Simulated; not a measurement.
# Be started in the widest void in zincblende BeTe, 65 atoms, charge +2, part 2 of 2

PAW. Earlier steps stand in the parts before.

## (3) HSE06 on the final geometry

File in.yaml:

```yaml
crystal:
  lattice:
    - [11.209443, 0.000000, 0.000000]
    - [0.000000, 11.209443, 0.000000]
    - [0.000000, 0.000000, 11.209443]
  atoms:
    - { symbol: Be, position: [0.998143, 0.998137, 0.998270] }
    - { symbol: Be, position: [0.999478, 0.999569, 0.499738] }
    - { symbol: Be, position: [0.999363, 0.499676, 0.999506] }
    - { symbol: Be, position: [0.999547, 0.502953, 0.502977] }
    - { symbol: Be, position: [0.499596, 0.999500, 0.999552] }
    - { symbol: Be, position: [0.502854, 0.999553, 0.502954] }
    - { symbol: Be, position: [0.502938, 0.502979, 0.999604] }
    - { symbol: Be, position: [0.503783, 0.503761, 0.504046] }
    - { symbol: Be, position: [0.246034, 0.246096, 0.998267] }
    - { symbol: Be, position: [0.247546, 0.247507, 0.502825] }
    - { symbol: Be, position: [0.249834, 0.750435, 0.999148] }
    - { symbol: Be, position: [0.247196, 0.750966, 0.502917] }
    - { symbol: Be, position: [0.750330, 0.249905, 0.999179] }
    - { symbol: Be, position: [0.750882, 0.247296, 0.502859] }
    - { symbol: Be, position: [0.750789, 0.750864, 0.998996] }
    - { symbol: Be, position: [0.750967, 0.751057, 0.500004] }
    - { symbol: Be, position: [0.246320, 0.998327, 0.246452] }
    - { symbol: Be, position: [0.249677, 0.999371, 0.750179] }
    - { symbol: Be, position: [0.246936, 0.503142, 0.247081] }
    - { symbol: Be, position: [0.247433, 0.502727, 0.751103] }
    - { symbol: Be, position: [0.750151, 0.999308, 0.249793] }
    - { symbol: Be, position: [0.750854, 0.998960, 0.751013] }
    - { symbol: Be, position: [0.750956, 0.502765, 0.247539] }
    - { symbol: Be, position: [0.750843, 0.500084, 0.750912] }
    - { symbol: Be, position: [0.998163, 0.246221, 0.246272] }
    - { symbol: Be, position: [0.999254, 0.249854, 0.750238] }
    - { symbol: Be, position: [0.999186, 0.750364, 0.249868] }
    - { symbol: Be, position: [0.998801, 0.750938, 0.750947] }
    - { symbol: Be, position: [0.502961, 0.247208, 0.247319] }
    - { symbol: Be, position: [0.502652, 0.247445, 0.751052] }
    - { symbol: Be, position: [0.502726, 0.751015, 0.247364] }
    - { symbol: Be, position: [0.499993, 0.751016, 0.750981] }
    - { symbol: Be, position: [0.372608, 0.373872, 0.371546] }
    - { symbol: Te, position: [0.123219, 0.123199, 0.123414] }
    - { symbol: Te, position: [0.124351, 0.124482, 0.625911] }
    - { symbol: Te, position: [0.124177, 0.626264, 0.124122] }
    - { symbol: Te, position: [0.124376, 0.626477, 0.626661] }
    - { symbol: Te, position: [0.626077, 0.124369, 0.124182] }
    - { symbol: Te, position: [0.626395, 0.124428, 0.626601] }
    - { symbol: Te, position: [0.626471, 0.626470, 0.124601] }
    - { symbol: Te, position: [0.627154, 0.627297, 0.627124] }
    - { symbol: Te, position: [0.374364, 0.374515, 0.125210] }
    - { symbol: Te, position: [0.375856, 0.375923, 0.625049] }
    - { symbol: Te, position: [0.375224, 0.875019, 0.125465] }
    - { symbol: Te, position: [0.375504, 0.875407, 0.624923] }
    - { symbol: Te, position: [0.874937, 0.375319, 0.125479] }
    - { symbol: Te, position: [0.875341, 0.375634, 0.624901] }
    - { symbol: Te, position: [0.874903, 0.875052, 0.125229] }
    - { symbol: Te, position: [0.875576, 0.875701, 0.625433] }
    - { symbol: Te, position: [0.374518, 0.125290, 0.374450] }
    - { symbol: Te, position: [0.375197, 0.125399, 0.875011] }
    - { symbol: Te, position: [0.375773, 0.624833, 0.375783] }
    - { symbol: Te, position: [0.375574, 0.624956, 0.875486] }
    - { symbol: Te, position: [0.874885, 0.125426, 0.375294] }
    - { symbol: Te, position: [0.875100, 0.125224, 0.875046] }
    - { symbol: Te, position: [0.875435, 0.624951, 0.375619] }
    - { symbol: Te, position: [0.875468, 0.625391, 0.875596] }
    - { symbol: Te, position: [0.125175, 0.374536, 0.374383] }
    - { symbol: Te, position: [0.125356, 0.375308, 0.875067] }
    - { symbol: Te, position: [0.125394, 0.875005, 0.375341] }
    - { symbol: Te, position: [0.125145, 0.875149, 0.874940] }
    - { symbol: Te, position: [0.624791, 0.375871, 0.375868] }
    - { symbol: Te, position: [0.624869, 0.375628, 0.875423] }
    - { symbol: Te, position: [0.624848, 0.875450, 0.375585] }
    - { symbol: Te, position: [0.625336, 0.875640, 0.875665] }
  symmetry: { detect: false }
kpoints:
  mp_grid: { grid: [1, 1, 1], shift: [0.25, 0.25, 0.25] }
hamiltonian:
  xc: hse06
total_charge: 2
scf:
  occupations: { method: fermi_dirac, width: 0.01 }
output:
  forces: true
  eigenvalues: true
  populations: true
  charged_corrections: { epsilon: 9 }
  eigenstates: { kpoints: [[0.25, 0.25, 0.25]], e_range: [-6.0, 6.0], localisation: true }
```

On the command line:

```console
dft run in.yaml --threads 8 --pin off --max-ram 118750MiB --runs-dir r --events-out ev --progress --plain --backend cuda --devices 0,
```

The log of this run was not kept. Its report gave:

| item | value |
| --- | --- |
| plane waves | 27609 |
| k points | 1 |
| bands | 353 |
| electrons | 576 |
| SCF iterations | 20 |
| outer exchange loops | 2 |
| free energy (eV) | -226608.6571 |
| E at zero smearing (eV) | -226608.6571 |
| Fermi energy (eV) | 7.998 |
| largest force (eV/Å) | 0.069 on atom 10 |
| monopole term (eV) | 0.810 |

It took 33 s on 1 × NVIDIA GB300 Max-Q with 8 threads of Arm Neoverse-V2, shared host; peak host memory 4.5 GiB.

Spacing of the frontier levels at the single k point (¼, ¼, ¼): 2.09 eV (6.950 to 9.039 eV).

The states next to the gap (eigenstates.tsv), from the top filled level:

| level (eV) | spin | filling | atoms sharing it | main element | its share | largest atom |
| --- | --- | --- | --- | --- | --- | --- |
| -0.52 | both | 2.00 | 47.3 | Te | 0.66 | – |
| -0.52 | both | 2.00 | 47.2 | Te | 0.66 | – |
| -0.48 | both | 2.00 | 48.9 | Te | 0.66 | – |
| 0.00 | both | 2.00 | 55.0 | Te | 0.69 | – |
| 0.00 | both | 2.00 | 55.0 | Te | 0.69 | – |
| 2.09 | both | 0.00 | 10.7 | Be | 0.64 | Be33 (0.28) |

The largest force by HSE06 is only 0.07 eV/Å (on Be10), so the positions lie close to this level's own in this cell.

## (4) Nudged elastic band for the jump

Edit in.yaml of step 3 so:

```diff
@@ -75,3 +75,3 @@
 hamiltonian:
-  xc: hse06
+  xc: pbesol
 total_charge: 2
@@ -79,7 +79,72 @@
   occupations: { method: fermi_dirac, width: 0.01 }
-output:
-  forces: true
-  eigenvalues: true
-  populations: true
-  charged_corrections: { epsilon: 9 }
-  eigenstates: { kpoints: [[0.25, 0.25, 0.25]], e_range: [-6.0, 6.0], localisation: true }
+neb:
+  images: 5
+  f_tol: 0.06
+  max_iterations: 90
+  relax_end_points: true
+  final_atoms:
+    - { symbol: Be, position: [0.998143, 0.998137, 0.998270] }
+    - { symbol: Be, position: [0.999478, 0.999569, 0.499738] }
+    - { symbol: Be, position: [0.999363, 0.499676, 0.999506] }
+    - { symbol: Be, position: [0.999547, 0.502953, 0.502977] }
+    - { symbol: Be, position: [0.499596, 0.999500, 0.999552] }
+    - { symbol: Be, position: [0.502854, 0.999553, 0.502954] }
+    - { symbol: Be, position: [0.502938, 0.502979, 0.999604] }
+    - { symbol: Be, position: [0.503783, 0.503761, 0.504046] }
+    - { symbol: Be, position: [0.246034, 0.246096, 0.998267] }
+    - { symbol: Be, position: [0.247546, 0.247507, 0.502825] }
+    - { symbol: Be, position: [0.249834, 0.750435, 0.999148] }
+    - { symbol: Be, position: [0.247196, 0.750966, 0.502917] }
+    - { symbol: Be, position: [0.750330, 0.249905, 0.999179] }
+    - { symbol: Be, position: [0.750882, 0.247296, 0.502859] }
+    - { symbol: Be, position: [0.750789, 0.750864, 0.998996] }
+    - { symbol: Be, position: [0.750967, 0.751057, 0.500004] }
+    - { symbol: Be, position: [0.246320, 0.998327, 0.246452] }
+    - { symbol: Be, position: [0.249677, 0.999371, 0.750179] }
+    - { symbol: Be, position: [0.246936, 0.503142, 0.247081] }
+    - { symbol: Be, position: [0.247433, 0.502727, 0.751103] }
+    - { symbol: Be, position: [0.750151, 0.999308, 0.249793] }
+    - { symbol: Be, position: [0.750854, 0.998960, 0.751013] }
+    - { symbol: Be, position: [0.750956, 0.502765, 0.247539] }
+    - { symbol: Be, position: [0.750843, 0.500084, 0.750912] }
+    - { symbol: Be, position: [0.998163, 0.246221, 0.246272] }
+    - { symbol: Be, position: [0.999254, 0.249854, 0.750238] }
+    - { symbol: Be, position: [0.999186, 0.750364, 0.249868] }
+    - { symbol: Be, position: [0.998801, 0.750938, 0.750947] }
+    - { symbol: Be, position: [0.502961, 0.247208, 0.247319] }
+    - { symbol: Be, position: [0.502652, 0.247445, 0.751052] }
+    - { symbol: Be, position: [0.502726, 0.751015, 0.247364] }
+    - { symbol: Be, position: [0.499993, 0.751016, 0.750981] }
+    - { symbol: Be, position: [0.247608, 0.248872, 0.246546] }
+    - { symbol: Te, position: [0.123219, 0.123199, 0.123414] }
+    - { symbol: Te, position: [0.124351, 0.124482, 0.625911] }
+    - { symbol: Te, position: [0.124177, 0.626264, 0.124122] }
+    - { symbol: Te, position: [0.124376, 0.626477, 0.626661] }
+    - { symbol: Te, position: [0.626077, 0.124369, 0.124182] }
+    - { symbol: Te, position: [0.626395, 0.124428, 0.626601] }
+    - { symbol: Te, position: [0.626471, 0.626470, 0.124601] }
+    - { symbol: Te, position: [0.627154, 0.627297, 0.627124] }
+    - { symbol: Te, position: [0.374364, 0.374515, 0.125210] }
+    - { symbol: Te, position: [0.375856, 0.375923, 0.625049] }
+    - { symbol: Te, position: [0.375224, 0.875019, 0.125465] }
+    - { symbol: Te, position: [0.375504, 0.875407, 0.624923] }
+    - { symbol: Te, position: [0.874937, 0.375319, 0.125479] }
+    - { symbol: Te, position: [0.875341, 0.375634, 0.624901] }
+    - { symbol: Te, position: [0.874903, 0.875052, 0.125229] }
+    - { symbol: Te, position: [0.875576, 0.875701, 0.625433] }
+    - { symbol: Te, position: [0.374518, 0.125290, 0.374450] }
+    - { symbol: Te, position: [0.375197, 0.125399, 0.875011] }
+    - { symbol: Te, position: [0.375773, 0.624833, 0.375783] }
+    - { symbol: Te, position: [0.375574, 0.624956, 0.875486] }
+    - { symbol: Te, position: [0.874885, 0.125426, 0.375294] }
+    - { symbol: Te, position: [0.875100, 0.125224, 0.875046] }
+    - { symbol: Te, position: [0.875435, 0.624951, 0.375619] }
+    - { symbol: Te, position: [0.875468, 0.625391, 0.875596] }
+    - { symbol: Te, position: [0.125175, 0.374536, 0.374383] }
+    - { symbol: Te, position: [0.125356, 0.375308, 0.875067] }
+    - { symbol: Te, position: [0.125394, 0.875005, 0.375341] }
+    - { symbol: Te, position: [0.125145, 0.875149, 0.874940] }
+    - { symbol: Te, position: [0.624791, 0.375871, 0.375868] }
+    - { symbol: Te, position: [0.624869, 0.375628, 0.875423] }
+    - { symbol: Te, position: [0.624848, 0.875450, 0.375585] }
+    - { symbol: Te, position: [0.625336, 0.875640, 0.875665] }
```

On the command line:

```console
dft run in.yaml --threads 8 --pin off --max-ram 118750MiB --runs-dir r --events-out ev --progress --plain --backend cuda --devices 0,
```

Only the run's report was kept, not its log:

| item | value |
| --- | --- |
| plane waves | 27609 |
| k points | 1 |
| bands | 353 |
| electrons | 576 |
| SCF iterations of the last step | 6 |
| free energy (eV) | -223866.3533 |
| E at zero smearing (eV) | -223866.3533 |
| Fermi energy (eV) | 8.205 |
| largest force (eV/Å) | 0.036 on atom 42 |

Run time: 37 s. Hardware: 1 × NVIDIA GB300 Max-Q with 8 threads of Arm Neoverse-V2, shared host; peak host memory 2.8 GiB.

The converged band, image by image:

| image | path (Å) | energy (eV) | Be33: x | y | z (Å) |
| --- | --- | --- | --- | --- | --- |
| 0 | 0.00 | 0.000 | 4.177 | 4.191 | 4.165 |
| 1 | 0.50 | 0.035 | 3.901 | 3.905 | 3.898 |
| 2 | 0.99 | 0.117 | 3.624 | 3.627 | 3.623 |
| 3 | 1.49 | 0.176 | 3.344 | 3.346 | 3.344 |
| 4 | 1.82 | 0.136 | 3.153 | 3.155 | 3.153 |
| 5 | 2.16 | 0.024 | 2.962 | 2.964 | 2.962 |
| 6 | 2.50 | -0.036 | 2.795 | 2.796 | 2.796 |

At the highest image the nearest atoms to Be33 are Te42 at 2.36 Å, Te58 at 2.36 Å, Te50 at 2.36 Å, Be19 at 2.47 Å, Be29 at 2.47 Å.

The barrier read from these images is 0.18 eV, at the single k point (¼, ¼, ¼) in a cell of 65 atoms; the order of the top was left open.

## (5) HSE06 on the same atoms

File in.yaml:

```yaml
crystal:
  lattice:
    - [11.209443, 0.000000, 0.000000]
    - [0.000000, 11.209443, 0.000000]
    - [0.000000, 0.000000, 11.209443]
  atoms:
    - { symbol: Be, position: [0.997802, 0.997912, 0.997858] }
    - { symbol: Be, position: [0.998949, 0.999048, 0.499516] }
    - { symbol: Be, position: [0.998946, 0.499549, 0.999011] }
    - { symbol: Be, position: [0.994493, 0.511073, 0.511002] }
    - { symbol: Be, position: [0.499449, 0.999047, 0.999012] }
    - { symbol: Be, position: [0.510944, 0.994624, 0.510990] }
    - { symbol: Be, position: [0.510968, 0.511085, 0.994530] }
    - { symbol: Be, position: [0.500589, 0.500687, 0.500655] }
    - { symbol: Be, position: [0.245447, 0.245547, 0.994402] }
    - { symbol: Be, position: [0.248990, 0.249076, 0.507581] }
    - { symbol: Be, position: [0.249685, 0.750258, 0.999778] }
    - { symbol: Be, position: [0.250390, 0.751201, 0.499671] }
    - { symbol: Be, position: [0.750150, 0.249790, 0.999778] }
    - { symbol: Be, position: [0.751097, 0.250495, 0.499669] }
    - { symbol: Be, position: [0.751126, 0.751227, 0.999257] }
    - { symbol: Be, position: [0.750140, 0.750257, 0.501313] }
    - { symbol: Be, position: [0.245474, 0.994471, 0.245538] }
    - { symbol: Be, position: [0.249677, 0.999807, 0.750211] }
    - { symbol: Be, position: [0.248975, 0.507636, 0.249048] }
    - { symbol: Be, position: [0.250397, 0.499710, 0.751154] }
    - { symbol: Be, position: [0.750153, 0.999808, 0.249736] }
    - { symbol: Be, position: [0.751120, 0.999305, 0.751182] }
    - { symbol: Be, position: [0.751091, 0.499710, 0.250455] }
    - { symbol: Be, position: [0.750151, 0.501363, 0.750201] }
    - { symbol: Be, position: [0.994354, 0.245560, 0.245524] }
    - { symbol: Be, position: [0.999710, 0.249787, 0.750207] }
    - { symbol: Be, position: [0.999711, 0.750260, 0.249739] }
    - { symbol: Be, position: [0.999200, 0.751225, 0.751184] }
    - { symbol: Be, position: [0.507529, 0.249072, 0.249058] }
    - { symbol: Be, position: [0.499605, 0.250502, 0.751153] }
    - { symbol: Be, position: [0.499605, 0.751195, 0.250454] }
    - { symbol: Be, position: [0.501257, 0.750263, 0.750193] }
    - { symbol: Be, position: [0.298350, 0.298541, 0.298328] }
    - { symbol: Te, position: [0.124225, 0.124325, 0.124289] }
    - { symbol: Te, position: [0.123713, 0.123812, 0.625541] }
    - { symbol: Te, position: [0.123712, 0.625570, 0.123776] }
    - { symbol: Te, position: [0.127971, 0.628179, 0.628136] }
    - { symbol: Te, position: [0.625473, 0.123812, 0.123777] }
    - { symbol: Te, position: [0.628075, 0.128078, 0.628137] }
    - { symbol: Te, position: [0.628078, 0.628184, 0.128028] }
    - { symbol: Te, position: [0.625355, 0.625458, 0.625413] }
    - { symbol: Te, position: [0.375316, 0.375389, 0.118482] }
    - { symbol: Te, position: [0.375883, 0.375990, 0.625671] }
    - { symbol: Te, position: [0.375507, 0.874507, 0.124543] }
    - { symbol: Te, position: [0.375492, 0.875657, 0.625805] }
    - { symbol: Te, position: [0.874405, 0.375610, 0.124543] }
    - { symbol: Te, position: [0.875547, 0.375598, 0.625810] }
    - { symbol: Te, position: [0.875377, 0.875477, 0.125572] }
    - { symbol: Te, position: [0.875243, 0.875346, 0.625503] }
    - { symbol: Te, position: [0.375275, 0.118581, 0.375357] }
    - { symbol: Te, position: [0.375506, 0.124574, 0.874460] }
    - { symbol: Te, position: [0.375885, 0.625710, 0.375951] }
    - { symbol: Te, position: [0.375490, 0.625877, 0.875593] }
    - { symbol: Te, position: [0.874401, 0.124572, 0.375566] }
    - { symbol: Te, position: [0.875366, 0.125631, 0.875430] }
    - { symbol: Te, position: [0.875536, 0.625871, 0.375545] }
    - { symbol: Te, position: [0.875247, 0.625541, 0.875305] }
    - { symbol: Te, position: [0.118451, 0.375372, 0.375380] }
    - { symbol: Te, position: [0.124476, 0.375610, 0.874463] }
    - { symbol: Te, position: [0.124474, 0.874506, 0.375566] }
    - { symbol: Te, position: [0.125518, 0.875472, 0.875437] }
    - { symbol: Te, position: [0.625611, 0.375989, 0.375949] }
    - { symbol: Te, position: [0.625763, 0.375596, 0.875598] }
    - { symbol: Te, position: [0.625752, 0.875651, 0.375545] }
    - { symbol: Te, position: [0.625440, 0.875348, 0.875304] }
  symmetry: { detect: false }
kpoints:
  mp_grid: { grid: [1, 1, 1], shift: [0.25, 0.25, 0.25] }
hamiltonian:
  xc: hse06
total_charge: 2
scf:
  occupations: { method: fermi_dirac, width: 0.01 }
output:
  forces: true
  eigenvalues: true
  populations: true
  charged_corrections: { epsilon: 9 }
  eigenstates: { kpoints: [[0.25, 0.25, 0.25]], e_range: [-6.0, 6.0], localisation: true }
```

On the command line:

```console
dft run in.yaml --threads 8 --pin off --max-ram 118750MiB --runs-dir r --events-out ev --progress --plain --backend cuda --devices 0,
```

From the report of the run (the log itself wasn't saved):

| item | value |
| --- | --- |
| plane waves | 27609 |
| k points | 1 |
| bands | 353 |
| electrons | 576 |
| SCF iterations | 23 |
| outer exchange loops | 3 |
| free energy (eV) | -226608.5894 |
| E at zero smearing (eV) | -226608.5894 |
| Fermi energy (eV) | 8.216 |
| largest force (eV/Å) | 0.101 on atom 50 |
| monopole term (eV) | 0.810 |

It took 34 s on 1 × NVIDIA GB300 Max-Q with 8 threads of Arm Neoverse-V2, shared host; peak host memory 4.5 GiB.

At the single k point (¼, ¼, ¼) the filled levels end at 6.948 eV and the empty ones begin at 9.478 eV, a spacing of 2.53 eV.

Frontier states and how far they spread:

| level (eV) | spin | filling | atoms sharing it | main element | its share | largest atom |
| --- | --- | --- | --- | --- | --- | --- |
| -0.55 | both | 2.00 | 45.7 | Te | 0.65 | – |
| -0.55 | both | 2.00 | 45.7 | Te | 0.65 | – |
| -0.49 | both | 2.00 | 49.5 | Te | 0.66 | – |
| 0.00 | both | 2.00 | 54.6 | Te | 0.69 | – |
| 0.00 | both | 2.00 | 54.6 | Te | 0.69 | – |
| 2.53 | both | 0.00 | 6.6 | Be | 0.70 | Be33 (0.37) |
| 2.67 | both | 0.00 | 12.7 | Be | 0.70 | Be33 (0.22) |

## (6) What came out

This closing draws on all 2 parts.

| level | time | top filled to lowest empty (eV) |
| --- | --- | --- |
| PBEsol, relaxation | 6.7 s (GPU) | 1.41 |
| HSE06 | 33 s (GPU) | 2.09 |
| HSE06, at the band's top | 34 s (GPU) | 2.53 |

```
                   quantity                             value
                 relaxation  4 recorded steps, 0.39 eV gained
              largest shift                     0.08 Å (Be17)
barrier forwards, backwards                     0.18, 0.21 eV
                       jump                      Be by 2.39 Å
            band iterations                                 4
    top less start by HSE06                           0.07 eV
```

**Reading.** Relaxation gains 0.39 eV, with shifts up to 0.08 Å (Be17). The PBEsol barrier is 0.18 eV forwards and 0.21 eV back, about 7 times kT at 300 K, without charge corrections. The cell's size and k points aren't converged for it. The program's check left the order of the top open. On the same two geometries HSE06 gives 0.07 eV. At the same k points, PBEsol gives a spacing 0.68 eV smaller than the 2.09 eV of HSE06. In a defect cell this spacing can involve defect levels, so it need not be the gap. Spin–orbit coupling is left out, which matters for the band edges of the heavier elements here.
